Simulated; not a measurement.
**C2H2BF (SMILES C#CBF): levels of theory compared**

Aim: a comparison of 6 runs (HF/STO-3G, HF/3-21G, BLYP/6-311+G**, PBE/6-311+G**, revPBE/6-311+G**, RPA@PBE/6-311+G**) of C2H2BF. 

The results are computed with an electronic-structure code.

68 further runs of the same task are left out: 68 set aside as unsound or not needed. Runs told in other sessions of the task aren't counted.

### Step 1. The molecule

C2H2BF: 6 atoms, total charge 0, spin state singlet. As SMILES, `C#CBF`. One bond was lengthened or shortened from a relaxed shape.

Bond lengths: C1–C2 1.206 Å, C2–B3 1.520 Å, B3–F4 1.519 Å, C1–H5 1.066 Å, B3–H6 1.195 Å. Angles: C1–C2–B3 177.2°, C2–B3–F4 119.6°, C2–C1–H5 179.5°, C2–B3–H6 122.2°, F4–B3–H6 118.2°.

### Step 2. A single-point energy at HF/STO-3G (run 1)

The input, in.yaml:

```yaml
crystal:
  periodic: [false, false, false]
  atoms:
    - {symbol: C, position_ang: [-0.026934, 1.184851, -1.234082]}
    - {symbol: C, position_ang: [-0.004934, 0.418851, -0.302782]}
    - {symbol: B, position_ang: [0.020166, -0.488149, 0.916218]}
    - {symbol: F, position_ang: [0.064900, -1.994400, 0.729000]}
    - {symbol: H, position_ang: [-0.046234, 1.854951, -2.063182]}
    - {symbol: H, position_ang: [0.005866, -0.057849, 2.030818]}
basis:
  gaussian:
    orbitals: STO-3G
accuracy: high
output:
  orbitals: {seedname: orbitals}
hamiltonian:
  xc: hf
```

The run is started by

```bash
dft run in.yaml --threads 1 --pin off --max-ram 2610MiB --events-out events.jsonl --progress --plain --runs-dir runs
```

The program printed:

```text
Warning: RAYON_NUM_THREADS=1 ignored (pool sized by the plan → 1); use --threads N
Functional definition: HF
  name "HF"
  exchange = exact_x
  correlation = 0
399 factors; integrals over basis functions are off by at most 4.2e-8 eV
mean field evaluation 1: about -5393.5816 eV, gradient 2.5e1 eV
mean field evaluation 2: about -5393.6080 eV, gradient 2.5e1 eV
mean field evaluation 4: about -5396.3494 eV, gradient 2.3e0 eV
mean field evaluation 8: about -5396.3767 eV, gradient 9.6e-2 eV
mean field -5396.37688279 eV, -198.3131926471 hartree, gradient 1.8e-8 eV, S^2 0.000000; 0 other end points of the search recorded, 0 dependent functions left out
reference -5396.37688279 eV, -198.3131926471 hartree; 14, 14 occupied and 8, 8 virtual orbitals, 399 factors
Total energy: -5396.37688279 eV, -198.3131926471 hartree
```

Wall time 0.14 s (1 thread of Arm Neoverse V1, shared host).

### Step 3. The energy at HF/3-21G (run 2)

The input, input.yaml:

```yaml
crystal:
  periodic: [false, false, false]
  atoms:
    - {symbol: C, position_ang: [-0.026934, 1.184851, -1.234082]}
    - {symbol: C, position_ang: [-0.004934, 0.418851, -0.302782]}
    - {symbol: B, position_ang: [0.020166, -0.488149, 0.916218]}
    - {symbol: F, position_ang: [0.064900, -1.994400, 0.729000]}
    - {symbol: H, position_ang: [-0.046234, 1.854951, -2.063182]}
    - {symbol: H, position_ang: [0.005866, -0.057849, 2.030818]}
basis:
  gaussian: {orbitals: 3-21G.json}
magnetization: {spin_polarized: false, initial_magnetization: 0}
hamiltonian: {xc: hf}
accuracy: high
output: {orbitals: {seedname: orbitals}}
```

The basis set 3-21G is read from a file made from the Basis Set Exchange's data (not shown).

The run is started by

```bash
dft run input.yaml --threads 1 --pin off --max-ram 2610MiB --events-out events.jsonl --progress --plain --runs-dir runs
```

The program printed:

```text
Warning: RAYON_NUM_THREADS=1 ignored (pool sized by the plan → 1); use --threads N
[... 4 set-up lines as earlier in the session ...]
860 factors; integrals over basis functions are off by at most 6.6e-9 eV
mean field evaluation 1: about -5437.8018 eV, gradient 2.8e1 eV
mean field evaluation 2: about -5437.8080 eV, gradient 2.8e1 eV
mean field evaluation 4: about -5439.8957 eV, gradient 2.6e0 eV
mean field evaluation 8: about -5439.9241 eV, gradient 2.0e-1 eV
mean field -5439.92472411 eV, -199.9135462976 hartree, gradient 4.3e-8 eV, S^2 0.000000; 0 other end points of the search recorded, 0 dependent functions left out
reference -5439.92472411 eV, -199.9135462976 hartree; 14, 14 occupied and 26, 26 virtual orbitals, 860 factors
Total energy: -5439.92472411 eV, -199.9135462976 hartree
```

It took 0.32 s on 1 thread of Arm Neoverse V1, shared host.

Run 3 isn't shown in full; the table further down has it.

### Step 4. A single-point energy at PBE/6-311+G(d,p) (run 4)

The input, input.yaml:

```yaml
crystal:
  periodic: [false, false, false]
  atoms:
    - symbol: C
      position_ang: [-0.026934, 1.184851, -1.234082]
    - symbol: C
      position_ang: [-0.004934, 0.418851, -0.302782]
    - symbol: B
      position_ang: [0.020166, -0.488149, 0.916218]
    - symbol: F
      position_ang: [0.064900, -1.994400, 0.729000]
    - symbol: H
      position_ang: [-0.046234, 1.854951, -2.063182]
    - symbol: H
      position_ang: [0.005866, -0.057849, 2.030818]
basis:
  gaussian:
    orbitals: 6-311+G_st__st_.json
output: {orbitals: {seedname: orbitals}}
hamiltonian:
  xc: pbe
accuracy: high
```

The basis set 6-311+G** is read from a file made from the Basis Set Exchange's data (not shown).

The run is started by

```bash
dft run input.yaml --threads 1 --pin off --max-ram 2610MiB --events-out events.jsonl --progress --plain --runs-dir runs
```

The program printed:

```text
Warning: RAYON_NUM_THREADS=1 ignored (pool sized by the plan → 1); use --threads N
Functional definition: PBE
  name "PBE"
  parameter kappa = 0.804
  parameter beta = 0.06672455060314922
  exchange = pbe_x(kappa = kappa, mu = beta*pi^2/3)
  correlation = pbe_c(beta = beta)
1769 factors; integrals over basis functions are off by at most 3.5e-9 eV
mean field evaluation 1: about -5486.5336 eV, gradient 5.5e1 eV
mean field evaluation 2: about -5475.7021 eV, gradient 8.4e1 eV
mean field evaluation 4: about -5493.2737 eV, gradient 1.4e1 eV
mean field evaluation 8: about -5493.7536 eV, gradient 2.8e-1 eV
mean field evaluation 16: about -5493.7536 eV, gradient 7.2e-6 eV
mean field -5493.75362138 eV, -201.8917217859 hartree, gradient 2.3e-8 eV, S^2 0.000000; 0 other end points of the search recorded, 0 dependent functions left out
reference -5493.75362790 eV, -201.8917220253 hartree; 14, 14 occupied and 86, 86 virtual orbitals, 1769 factors
Total energy: -5493.75362790 eV, -201.8917220253 hartree
```

It took 4.8 s on 1 thread of Arm Neoverse V1, shared host; peak memory 0.22 GiB.

Run 5 isn't shown in full; the table further down has it.

### Step 5. A single-point energy at RPA@PBE/6-311+G(d,p) (run 6)

The input, in.yaml:

```yaml
crystal:
  periodic: [false, false, false]
  atoms:
    - symbol: C
      position_ang: [-0.026934, 1.184851, -1.234082]
    - symbol: C
      position_ang: [-0.004934, 0.418851, -0.302782]
    - symbol: B
      position_ang: [0.020166, -0.488149, 0.916218]
    - symbol: F
      position_ang: [0.064900, -1.994400, 0.729000]
    - symbol: H
      position_ang: [-0.046234, 1.854951, -2.063182]
    - symbol: H
      position_ang: [0.005866, -0.057849, 2.030818]
basis:
  gaussian:
    orbitals: 6-311+G_st__st_.json
hamiltonian:
  xc: {name: PBE}
correlation:
  method: rpa
  frozen_orbitals: {B: 1, C: 1, F: 1, H: 0}
accuracy: high
```

The basis set 6-311+G** is read from a file made from the Basis Set Exchange's data (not shown).

The run is started by

```bash
dft run in.yaml --threads 1 --pin off --max-ram 2610MiB --events-out events.jsonl --progress --plain --runs-dir runs
```

The program printed (excerpt; [...] marks lines left out):

```text
Warning: RAYON_NUM_THREADS=1 ignored (pool sized by the plan → 1); use --threads N
[... 6 set-up lines as earlier in the session ...]
1769 factors; integrals over basis functions are off by at most 3.5e-9 eV
mean field evaluation 1: about -5486.5336 eV, gradient 5.5e1 eV
mean field evaluation 2: about -5486.5319 eV, gradient 5.5e1 eV
mean field evaluation 4: about -5493.3449 eV, gradient 1.2e1 eV
mean field evaluation 8: about -5493.7539 eV, gradient 2.8e-1 eV
mean field evaluation 16: about -5493.7536 eV, gradient 3.7e-5 eV
mean field -5493.75362138 eV, -201.8917217859 hartree, gradient 6.0e-8 eV, S^2 0.000000; 0 other end points of the search recorded, 0 dependent functions left out
4 core orbitals not correlated: weight in the atoms' cores, before any rotation towards them, 1.000 or more for the frozen orbitals, at most 0.000 for the correlated occupied ones
reference -5469.66365063 eV, -201.0064316894 hartree; 10, 10 occupied and 86, 86 virtual orbitals, 1769 factors
Total energy: -5493.29685927 eV, -201.8749360879 hartree
```

Wall time 9.3 s (1 thread of Arm Neoverse V1, shared host); peak memory 0.35 GiB.

### Step 6. The series

```csv
run,level,frozen core orbitals,energy (Eh),HOMO energy (eV),LUMO energy (eV),HOMO–LUMO gap (eV),wall time
1,HF/STO-3G,–,-198.313193,-9.46,5.33,14.80,0.14 s
2,HF/3-21G,–,-199.913546,-11.59,1.65,13.24,0.32 s
3,BLYP/6-311+G**,–,-202.093976,-7.55,-3.30,4.25,5.7 s
4,PBE/6-311+G**,–,-201.891722,-7.71,-3.45,4.26,4.8 s
5,revPBE/6-311+G**,–,-202.071690,-7.64,-3.34,4.30,4.8 s
6,RPA@PBE/6-311+G**,4,-201.874936,–,–,–,9.3 s
```

### Step 7. Outcome

| quantity | value |
| --- | --- |
| run 6: total energy | -201.87494 Eh |
| run 6: RPA correlation energy (valence) | -868.5 mEh |

In words: Over runs 1, 2, 3, 4, 5 the HOMO–LUMO gap runs from 4.25 eV (BLYP/6-311+G**) to 14.80 eV (HF/STO-3G). The two ends differ in method and basis. Totals of different functionals can't be ranked against each other. In run 1 the basis is minimal, so the values are rough. All runs together took 25 s, the longest 9.3 s.
